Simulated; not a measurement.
# TiHgO3 at fixed geometry

The system is TiHgO3, a database structure at a slightly changed volume. Wanted, at the geometry given: gap or metal, charges, bonding, and the stress on the cell.

Program: an electronic-structure code. Level of theory: DFT, r2SCAN, no spin polarisation, plane waves, PAW. These are calculated values, not measurements.

## (1) The system as given

It takes space group R-3c (No. 167, trigonal). Conventional cell: a = 5.352 Å, b = 5.352 Å, c = 13.539 Å, α = 90.00°, β = 90.00°, γ = 120.00°. O (site symmetry 2) has 2 Ti at 1.97 Å and 1 Hg at 2.22 Å as nearest neighbours. Around Ti (site symmetry -3) lie 6 O at 1.97 Å. Hg (site symmetry 32) is surrounded by 3 O at 2.22 Å.

Its coordinates follow in the input file.

Its first density is an earlier solution for the same cell, read from a checkpoint.

## (2) Self-consistent run

Input file input.yaml:

```yaml
crystal:
  lattice:
    - [2.676171, 4.635263, 0.0]
    - [-2.676171, 4.635263, 0.0]
    - [-2.676171, 1.545084, 4.512951]
  atoms:
    - { symbol: O, position: [0.665, 0.085, 0.75] }
    - { symbol: O, position: [0.25, 0.915, 0.75] }
    - { symbol: O, position: [0.835, 0.5, 0.75] }
    - { symbol: O, position: [0.75, 0.085, 0.25] }
    - { symbol: O, position: [0.335, 0.915, 0.25] }
    - { symbol: O, position: [0.165, 0.5, 0.25] }
    - { symbol: Ti, position: [0.0, 0.0, 0.0] }
    - { symbol: Ti, position: [0.5, 0.0, 0.5] }
    - { symbol: Hg, position: [0.25, 0.5, 0.75] }
    - { symbol: Hg, position: [0.75, 0.5, 0.25] }
  symmetry: { tolerance: 0.0003 }
kpoints:
  mp_grid: { grid: [7, 7, 7], shift: [0, 0, 0] }
magnetization:
  spin_polarized: false
scf:
  occupations: { method: cold, width: 0.0147 }
  lower_state_search: "off"
  max_iter: 200
hamiltonian:
  pseudopotentials: { kind: paw }
  xc: r2scan
basis:
  ecutwfc: 500
  fft_grid_basis: typed
output:
  forces: true
  stress: true
  eigenvalues: true
  bader: true
  populations: true
  elf: true
  write_potential: true
  volumetric_format: npy
  dos:
    e_range: [-12, 8]
    de: 0.05
    projected: { site_lists: { Hg: [Hg], O: [O], Ti: [Ti] } }
checkpoint:
  read: saved_state
```

Q: Predict the outcome of this session. Wanted: largest force; pressure; gap; Bader charges.

As calculated:

| quantity | value |
| --- | --- |
| largest force | 0.078 eV/Å on O |
| pressure | 4.3 GPa |
| formation energy (elements from separate runs) | -2.08 eV/atom |
| gap (mesh) | 1.92 eV, direct |
| Bader charges | O -1.17, Ti +2.37, Hg +1.13 e |

It is gapped: 1.92 eV, direct at the points sampled; within 0.7 eV of the edges the states project mainly on O p (85 %) below and Ti d (78 %) above. Gaps from semilocal functionals tend to lie below the measured ones. The pressure of 4.3 GPa says the cell is too small. Set against separate runs on the elements (O2 molecule, Ti hcp, alpha-Hg (rhombohedral)), it forms at -2.08 eV per atom, a bound cell by that test. Ti loses most charge (+2.37 e on average) and O gains most (-1.17 e).

Time and hardware: the run behind this (10 atoms in its input) needed 75 s (wall time) on one thread (processor not recorded). The program was a development build.
